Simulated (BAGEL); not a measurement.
# CH4BF2N (SMILES CNB(F)F) at HF/STO-3G (density fitting with qzvpp-jkfit)

Aim: the energy change on altering one bond length of CH4BF2N at HF/STO-3G (density fitting with qzvpp-jkfit), from 2 runs. 

Program for the calculation: BAGEL 1.2.2.

2 further runs of the same task are left out: 2 set aside as unsound or not needed.

## Step 1: The molecule

CH4BF2N has 9 atoms, charge 0, and is taken as a singlet. As SMILES, `CNB(F)F`. The shape is that of a PBE0-D4/def2-TZVP optimisation.

Bond lengths: C1–N2 1.444 Å, N2–B3 1.391 Å, B3–F4 1.332 Å, B3–F5 1.332 Å, C1–H6 1.094 Å, C1–H7 1.089 Å, C1–H8 1.094 Å, N2–H9 1.006 Å. Some angles: C1–N2–B3 126.1°, N2–B3–F4 121.7°, N2–B3–F5 120.9°, F4–B3–F5 117.4°, C1–N2–H9 115.8°, B3–N2–H9 118.0°, N2–C1–H6 111.6°, N2–C1–H7 109.2°, N2–C1–H8 111.6°, H6–C1–H7 108.0°.

## Step 2: The energy at HF/STO-3G (density fitting with qzvpp-jkfit)

Input file input.json:

```json
{ "bagel": [

{
  "title": "molecule",
  "basis": "sto-3g",
  "df_basis": "qzvpp-jkfit",
  "angstrom": true,
  "geometry": [
    { "atom": "C", "xyz": [   -1.124700,   -0.226500,   -0.072300 ] },
    { "atom": "N", "xyz": [    0.129200,    0.271100,    0.443000 ] },
    { "atom": "B", "xyz": [    1.376700,    0.124800,   -0.153600 ] },
    { "atom": "F", "xyz": [    1.528200,   -0.519600,   -1.308900 ] },
    { "atom": "F", "xyz": [    2.470500,    0.628700,    0.416000 ] },
    { "atom": "H", "xyz": [   -1.832000,    0.585600,   -0.263700 ] },
    { "atom": "H", "xyz": [   -0.945400,   -0.745300,   -1.013200 ] },
    { "atom": "H", "xyz": [   -1.592000,   -0.933300,    0.619500 ] },
    { "atom": "H", "xyz": [    0.078000,    0.768300,    1.316100 ] }
  ]
},
{
  "title": "hf"
},
{
  "title": "print",
  "file": "orbitals.molden",
  "orbitals": true
}

]}
```

On the command line:

```bash
$ BAGEL_NUM_THREADS=1 BAGEL input.json > input.out
```

Log:

```text
* using 1 threads per process

  ===============================================================
  ===============================================================

  *** Geometry ***

  { "atom" : "C", "xyz" : [     -2.125375,     -0.428023,     -0.136627 ] },
  { "atom" : "N", "xyz" : [      0.244153,      0.512305,      0.837149 ] },
  { "atom" : "B", "xyz" : [      2.601586,      0.235838,     -0.290262 ] },
  { "atom" : "F", "xyz" : [      2.887879,     -0.981902,     -2.473463 ] },
  { "atom" : "F", "xyz" : [      4.668568,      1.188071,      0.786126 ] },
  { "atom" : "H", "xyz" : [     -3.461978,      1.106624,     -0.498321 ] },
  { "atom" : "H", "xyz" : [     -1.786547,     -1.408413,     -1.914671 ] },
  { "atom" : "H", "xyz" : [     -3.008444,     -1.763681,      1.170685 ] },
  { "atom" : "H", "xyz" : [      0.147399,      1.451877,      2.487069 ] },

  Number of auxiliary basis functions:      453

  Since a DF basis is specified, we compute 2- and 3-index integrals:
    o Being stored without compression. Storage requirement is 0.003 GB

  Number of basis functions:       29
  Number of electrons      :       40

    * METHOD: MOLECULE                             0.15

  *** RHF ***

  === Nuclear Repulsion ===
   170.9007966291

      * DIIS with orbital gradients will be used.

  === RHF iteration (sto-3g) ===
      0       -313.99712840          0.01805476           0.02
      1       -314.08228734          0.00365790           0.02
      2       -314.08576651          0.00077948           0.02
      3       -314.08603006          0.00010433           0.02
      4       -314.08603529          0.00002869           0.02
      5       -314.08603563          0.00000720           0.02
      6       -314.08603566          0.00000202           0.02
      7       -314.08603566          0.00000040           0.02
      8       -314.08603566          0.00000009           0.02
      9       -314.08603566          0.00000003           0.02
     10       -314.08603566          0.00000001           0.02
    * SCF iteration converged.

    * Permanent dipole moment:
           (    0.653021,    -0.081382,    -0.320220) a.u.

    * METHOD: HF                                   0.27

    * METHOD: PRINT                                0.00

  ===============================================================
```

Wall time 0.55 s (1 thread of Arm Neoverse V1, shared host); peak memory 0.085 GiB.

## Step 3: The distorted shape, same level

Input file hf.json:

```json
{ "bagel" : [

{
  "title" : "molecule",
  "basis" : "sto-3g",
  "df_basis" : "qzvpp-jkfit",
  "angstrom" : true,
  "geometry" : [
    { "atom" : "C", "xyz" : [      -1.170154,      -0.033163,       0.274321 ] },
    { "atom" : "N", "xyz" : [       0.083746,       0.464437,       0.789621 ] },
    { "atom" : "B", "xyz" : [       1.331246,       0.318137,       0.193021 ] },
    { "atom" : "F", "xyz" : [       1.528200,      -0.519600,      -1.308900 ] },
    { "atom" : "F", "xyz" : [       2.425046,       0.822037,       0.762621 ] },
    { "atom" : "H", "xyz" : [      -1.877454,       0.778937,       0.082921 ] },
    { "atom" : "H", "xyz" : [      -0.990854,      -0.551963,      -0.666579 ] },
    { "atom" : "H", "xyz" : [      -1.637454,      -0.739963,       0.966121 ] },
    { "atom" : "H", "xyz" : [       0.032546,       0.961637,       1.662721 ] }
  ]
},

{
  "title" : "hf"
},

{
  "title" : "print",
  "file" : "orbitals.molden",
  "orbitals" : true
}

]}
```

On the command line:

```bash
$ BAGEL_NUM_THREADS=1 BAGEL hf.json > hf.out
```

Log:

```text
* using 1 threads per process

  ===============================================================
  ===============================================================

  *** Geometry ***

  { "atom" : "C", "xyz" : [     -2.211271,     -0.062669,      0.518392 ] },
  { "atom" : "N", "xyz" : [      0.158257,      0.877659,      1.492167 ] },
  { "atom" : "B", "xyz" : [      2.515690,      0.601192,      0.364757 ] },
  { "atom" : "F", "xyz" : [      2.887879,     -0.981902,     -2.473463 ] },
  { "atom" : "F", "xyz" : [      4.582673,      1.553425,      1.441145 ] },
  { "atom" : "H", "xyz" : [     -3.547874,      1.471978,      0.156698 ] },
  { "atom" : "H", "xyz" : [     -1.872443,     -1.043059,     -1.259652 ] },
  { "atom" : "H", "xyz" : [     -3.094340,     -1.398327,      1.825704 ] },
  { "atom" : "H", "xyz" : [      0.061503,      1.817231,      3.142087 ] },

  Number of auxiliary basis functions:      453

  Since a DF basis is specified, we compute 2- and 3-index integrals:
    o Being stored without compression. Storage requirement is 0.003 GB

  Number of basis functions:       29
  Number of electrons      :       40

    * METHOD: MOLECULE                             0.16

  *** RHF ***

  === Nuclear Repulsion ===
   161.3969176832

      * DIIS with orbital gradients will be used.

  === RHF iteration (sto-3g) ===
      0       -313.83741914          0.02235295           0.02
      1       -313.97838349          0.00689790           0.02
      2       -313.99046345          0.00159533           0.02
      3       -313.99165992          0.00032559           0.02
      4       -313.99171801          0.00009912           0.02
      5       -313.99172350          0.00001327           0.02
      6       -313.99172356          0.00000339           0.02
      7       -313.99172357          0.00000112           0.01
      8       -313.99172357          0.00000030           0.02
      9       -313.99172357          0.00000012           0.02
     10       -313.99172357          0.00000005           0.02
     11       -313.99172357          0.00000002           0.02
     12       -313.99172357          0.00000000           0.02
    * SCF iteration converged.

    * Permanent dipole moment:
           (    0.763706,    -0.263819,    -0.665971) a.u.

    * METHOD: HF                                   0.31

    * METHOD: PRINT                                0.00

  ===============================================================
```

Wall time 0.61 s (1 thread of Arm Neoverse V1, shared host); peak memory 0.085 GiB.

## Step 4: Outcome

Level: HF/STO-3G (density fitting with qzvpp-jkfit).

| quantity | value |
| --- | --- |
| first shape: total energy | -314.08604 Eh |
| first shape: dipole moment | 1.86 D |
| first shape: HOMO energy | -8.89 eV |
| first shape: LUMO energy | 10.42 eV |
| first shape: HOMO–LUMO gap | 19.32 eV |
| distorted shape: total energy | -313.99172 Eh |
| distorted shape: dipole moment | 2.66 D |
| distorted shape: HOMO energy | -9.34 eV |
| distorted shape: LUMO energy | 9.35 eV |
| distorted shape: HOMO–LUMO gap | 18.69 eV |
| energy change with the B3–F4 bond stretched from 1.332 to 1.731 Å | 2.566 eV |

What this shows: With the B3–F4 bond stretched from 1.332 to 1.731 Å the energy rises by 2.57 eV (59 kcal/mol). The first shape isn't relaxed at this level, so the change isn't measured from a minimum. The minimal basis adds a large error of its own.
